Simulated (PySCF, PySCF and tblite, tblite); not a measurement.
# C₆H₇F: telling isomers apart by computed NMR, part 3 of 3

PySCF and tblite. Atoms count from 0. Earlier steps stand in the parts before.

### 14 Shieldings, isomer A, conformer 1: revPBE/pcSseg-1 in methanol

The job: settings as JSON, then the geometry in Å.

```
{"job": {"xc": "revPBE", "basis": "pcSseg-1", "solvent": "methanol", "grid": 1, "kind": "nmr", "pop": false}, "charge": 0, "multiplicity": 1}
F      2.693072    -0.960318     0.075922
C      1.432083    -0.518601    -0.017852
C      0.416787    -1.372967    -0.106220
C     -0.986808    -0.848483    -0.273859
C     -1.161945     0.567142     0.297356
C      0.047005     1.441112     0.090753
C      1.269821     0.922000    -0.025926
H      0.569976    -2.443936    -0.129898
H     -1.695019    -1.523178     0.215345
H     -1.232809    -0.849378    -1.344861
H     -2.040606     1.033030    -0.157297
H     -1.354865     0.509444     1.377509
H     -0.116945     2.512916     0.103987
H      2.159576     1.530744    -0.127126
```

The log of the run:

```text
final grid: 53688 points
cycle   1  E = -332.4478569959  dE =  8.100e-01  |g| = 5.862e-01  |ddm| = 3.506e+00
cycle   2  E = -332.3592487381  dE =  8.861e-02  |g| = 8.651e-01  |ddm| = 1.244e+00
cycle   3  E = -332.5196835974  dE = -1.604e-01  |g| = 1.604e-01  |ddm| = 7.750e-01
cycle   4  E = -332.5258079577  dE = -6.124e-03  |g| = 5.821e-02  |ddm| = 1.861e-01
cycle   5  E = -332.5266135394  dE = -8.056e-04  |g| = 1.590e-02  |ddm| = 5.917e-02
cycle   6  E = -332.5266593729  dE = -4.583e-05  |g| = 6.751e-03  |ddm| = 1.823e-02
cycle   7  E = -332.5266682006  dE = -8.828e-06  |g| = 2.627e-03  |ddm| = 7.239e-03
cycle   8  E = -332.5266698979  dE = -1.697e-06  |g| = 5.214e-04  |ddm| = 2.354e-03
cycle   9  E = -332.5266699535  dE = -5.553e-08  |g| = 2.137e-04  |ddm| = 6.271e-04
cycle  10  E = -332.5266699643  dE = -1.081e-08  |g| = 2.302e-05  |ddm| = 2.176e-04
cycle  11  E = -332.5266699644  dE = -9.788e-11  |g| = 9.464e-06  |ddm| = 2.545e-05
converged SCF energy = -332.5266699644

GIAO shielding tensors (ppm)
atom      isotropic    diamagn.    paramagn.     s11        s22        s33       span
  0 F      277.461     476.684    -199.223    194.039    290.896    347.446    153.407
  1 C       19.508     251.393    -231.884    -70.369     59.117     69.777    140.147
  2 C       79.524     257.351    -177.827      0.479     86.871    151.223    150.744
  3 C      156.072     247.042     -90.970    141.832    158.059    168.324     26.491
  4 C      154.799     247.111     -92.311    139.997    158.246    166.156     26.159
  5 C       44.817     255.201    -210.384    -55.541     39.456    150.537    206.078
  6 C       59.208     253.789    -194.581    -38.949     69.604    146.969    185.918
  7 H       26.361      30.385      -4.024     24.132     26.757     28.194      4.061
  8 H       29.156      29.319      -0.163     25.131     27.834     34.504      9.373
  9 H       28.951      29.681      -0.731     24.206     27.903     34.743     10.536
 10 H       29.227      29.371      -0.144     25.531     27.855     34.293      8.762
 11 H       29.145      29.552      -0.407     24.825     27.641     34.971     10.147
 12 H       25.369      30.487      -5.118     23.725     25.319     27.063      3.337
 13 H       25.592      30.134      -4.542     24.381     24.948     27.447      3.066
```

It took 9.4 s on 1 thread of Arm Neoverse V1, shared host.

This run: HOMO -5.12 eV, LUMO -1.65 eV; dipole 2.48 D.

### 15 Averages, isomer A: properties at revPBE/pcSseg-1 in methanol

The job: settings as JSON, then the geometry in Å.

```
{"job": {"study": "conf", "smiles": "FC1=CCCC=C1", "search": {"seed": 3872, "n_embed": 45, "ff_keep": 10, "window": 2.5, "nmax": 5, "temps": [250, 298.15, 350], "t_ref": 298.15, "order": 0.0005}, "level": {"nmr": {"xc": "revPBE", "basis": "pcSseg-1", "solvent": "methanol", "grid": 1}, "alter": {"geometry": "GFN1-xTB"}, "change": "revPBE/pcSseg-1; solvent methanol; grid level 1; GFN1-xTB geometries"}, "kind": "conf"}, "charge": 0, "multiplicity": 1}
F      2.693072    -0.960318     0.075922
C      1.432083    -0.518601    -0.017852
C      0.416787    -1.372967    -0.106220
C     -0.986808    -0.848483    -0.273859
C     -1.161945     0.567142     0.297356
C      0.047005     1.441112     0.090753
C      1.269821     0.922000    -0.025926
H      0.569976    -2.443936    -0.129898
H     -1.695019    -1.523178     0.215345
H     -1.232809    -0.849378    -1.344861
H     -2.040606     1.033030    -0.157297
H     -1.354865     0.509444     1.377509
H     -0.116945     2.512916     0.103987
H      2.159576     1.530744    -0.127126
```

The log of the run:

```text
conformer  sym    E(xTB)   E(DFT)   G(298.15 K)  weight  dipole/D
    1     C1      0.000    0.000    0.000   1.0000    2.481

mean shielding (ppm) by class
class atoms           250 K   298.15 K      350 K
  0 F  0            277.461    277.461    277.461
  1 C  1             19.508     19.508     19.508
  2 C  2             79.524     79.524     79.524
  3 C  3            156.072    156.072    156.072
  4 C  4            154.799    154.799    154.799
  5 C  5             44.817     44.817     44.817
  6 C  6             59.208     59.208     59.208
  7 H  7             26.361     26.361     26.361
  8 H  8,9           29.053     29.053     29.053
  9 H  10,11         29.186     29.186     29.186
 10 H  12            25.369     25.369     25.369
 11 H  13            25.592     25.592     25.592
```

Wall time 9.5 s (1 thread of Arm Neoverse V1, shared host). This counts the runs that the step sums up.

Against the first level, at 298 K (shieldings, ppm; largest changes first):

```
   atoms  PBE0/pcSseg-1  revPBE/pcSseg-1 in methanol  change
      F0          289.1                        277.5   -11.6
      C3          162.4                        156.1    -6.3
      C4          161.0                        154.8    -6.2
      C5           48.7                         44.8    -3.9
      C1           18.6                         19.5    +0.9
      C6           58.3                         59.2    +0.9
H10, H11          29.47                        29.19   -0.28
      C2           79.8                         79.5    -0.3
  H8, H9          29.32                        29.05   -0.27
     H12          25.55                        25.37   -0.19
```

Weights: from PBE0/pcSseg-1 energies 1: 100 %; from revPBE/pcSseg-1 in methanol energies 1: 100 % (with a dispersion term where the level has one and the same thermal terms, so they don't follow from the SCF energies alone). Times: 49 s and 9.5 s.

### 16 Assigning the signals

The job: settings as JSON, then the geometry in Å.

```
{"job": {"study": "set", "relation": "regioisomers", "members": [{"smiles": "[F:1][C:2]1=[CH:3][CH2:4][CH2:5][CH:6]=[CH:7]1"}, {"smiles": "[F:1][C@@H:2]1[CH:3]=[CH:4][CH:5]=[CH:6][CH2:7]1"}, {"smiles": "[F:1][C:2]1=[CH:3][CH:4]=[CH:5][CH2:6][CH2:7]1"}], "charge": 0, "search": {"seed": 3872, "n_embed": 45, "ff_keep": 10, "window": 2.5, "nmax": 5, "temps": [250, 298.15, 350], "t_ref": 298.15, "order": 0.0005}, "level": {"nmr": {"xc": "PBE0", "basis": "pcSseg-1"}, "j": {"xc": "B3LYP", "basis": {"default": "6-31G*", "H": "pcJ-1", "F": "pcJ-1"}, "nuclei": ["H", "F", "P", "Si", "B"]}}, "dp4": {"C": [2.0, 10], "H": [0.2, 10]}, "second_levels": [{"nmr": {"xc": "revPBE", "basis": "pcSseg-1", "solvent": "methanol", "grid": 1}, "wide": true, "alter": {"geometry": "GFN1-xTB"}, "change": "revPBE/pcSseg-1; solvent methanol; grid level 1; GFN1-xTB geometries"}], "kind": "set"}, "charge": 0, "multiplicity": 1}
F      2.691346    -0.968284     0.133929
C      1.420976    -0.518379     0.001224
C      0.401818    -1.367377    -0.087250
C     -0.983983    -0.832805    -0.297247
C     -1.155961     0.556111     0.322226
C      0.032903     1.435479     0.069648
C      1.253652     0.919783    -0.050587
H      0.556364    -2.434238    -0.080143
H     -1.718129    -1.520239     0.124960
H     -1.170077    -0.782997    -1.377385
H     -2.062986     1.023520    -0.063366
H     -1.275253     0.462827     1.408769
H     -0.128887     2.502607     0.054621
H      2.137540     1.523519    -0.181566
```

The log of the run:

```text
isomer  G rel   conformers  SMILES
A     1.311      1   FC1=CCCC=C1
B     2.838      1   F[C@@H]1C=CC=CC1
C     0.000      1   FC1=CC=CCC1

signals of isomer A at the second level: probabilities [1.0, 0.0, 0.0]
```

The 3 candidates (regioisomers), with energies and dipoles from their ensembles above, at 298 K; shieldings at PBE0/pcSseg-1:

```
isomer            SMILES  conformers    ΔE    ΔG  μ rms (D)
     A       FC1=CCCC=C1           1  1.37  1.31       2.16
     B  F[C@@H]1C=CC=CC1           1  2.74  2.84       1.74
     C       FC1=CC=CCC1           1  0.00  0.00       1.56
```

Energies in kcal/mol.

The signals of isomer A, computed at a second level (revPBE/pcSseg-1 in methanol on GFN1-xTB geometries), stand in for a spectrum. The test takes 6 C values, 7 H values (hydrogens on carbon alone). Each candidate's shieldings are matched to them as sorted lists by a straight-line fit, or by a shift alone where signals are few or close (slope 1; a small slope inflates the errors), and the errors are weighed by Student-t tails (C: width 2.0 ppm, H: width 0.2 ppm).

```
candidate  C slope  C mean error  C largest  H slope  H mean error  H largest   P(C)  P(H)  P(all)
        A     1.05           1.3        3.2     1.06          0.05       0.14  100.0  98.6   100.0
        B     0.60          26.7       56.9     0.54          1.88       3.17    0.0   0.0     0.0
        C     1.03           3.4        9.9     1.00          0.14       0.45    0.0   1.4     0.0
```

Errors in ppm, probabilities in per cent.

### 17 Outcome

The summary covers parts 1 to 3.

| quantity | value |
| --- | --- |
| conformers, isomer A | 1; the first in weight is no. 1 (C1), 100 % at 298 K |
| root-mean-square dipole, isomer A | 2.16 D |
| averaged $^{13}$C shifts, isomer A (PBE0/pcSseg-1) | 168.4, 138.3, 128.6, 107.1, 25.9, 24.6 ppm |
| averaged $^{1}$H shifts, isomer A (PBE0/pcSseg-1) | 6.16, 6.14, 5.38, 2.39, 2.25 ppm |
| averaged $^{19}$F shifts, isomer A (PBE0/pcSseg-1) | -118.1 ppm |
| conformers, isomer B | 1; the first in weight is no. 1 (C1), 100 % at 298 K |
| root-mean-square dipole, isomer B | 1.74 D |
| averaged $^{13}$C shifts, isomer B (PBE0/pcSseg-1) | 136.4, 134.1, 131.4, 131.1, 94.0, 33.8 ppm |
| averaged $^{1}$H shifts, isomer B (PBE0/pcSseg-1) | 6.17, 6.11, 6.09, 6.08, 5.94, 2.73, 2.64 ppm |
| averaged $^{19}$F shifts, isomer B (PBE0/pcSseg-1) | -218.0 ppm |
| conformers, isomer C | 1; the first in weight is no. 1 (C1), 100 % at 298 K |
| root-mean-square dipole, isomer C | 1.56 D |
| averaged $^{13}$C shifts, isomer C (PBE0/pcSseg-1) | 173.8, 131.1, 127.2, 108.0, 28.0, 27.9 ppm |
| averaged $^{1}$H shifts, isomer C (PBE0/pcSseg-1) | 6.16, 5.75, 5.70, 2.47, 2.45 ppm |
| averaged $^{19}$F shifts, isomer C (PBE0/pcSseg-1) | -93.5 ppm |
| lowest in free energy | isomer C |
| signals of A (revPBE/pcSseg-1 in methanol on GFN1-xTB geometries) | best fit A, 100 % |

In words: The search found one conformer for isomer A in the window, so the averages are its own values. The search found one conformer for isomer B in the window, so the averages are its own values. The search found one conformer for isomer C in the window, so the averages are its own values. Going from PBE0/pcSseg-1 to revPBE/pcSseg-1 in methanol moves F0 of isomer A most, by 11.6 ppm of raw shielding (the geometries differ too). The test names the right isomer, A, with 100 %. The stand-in spectrum is computed, so it shares conformers and some errors with the candidates; a measured one would test harder.
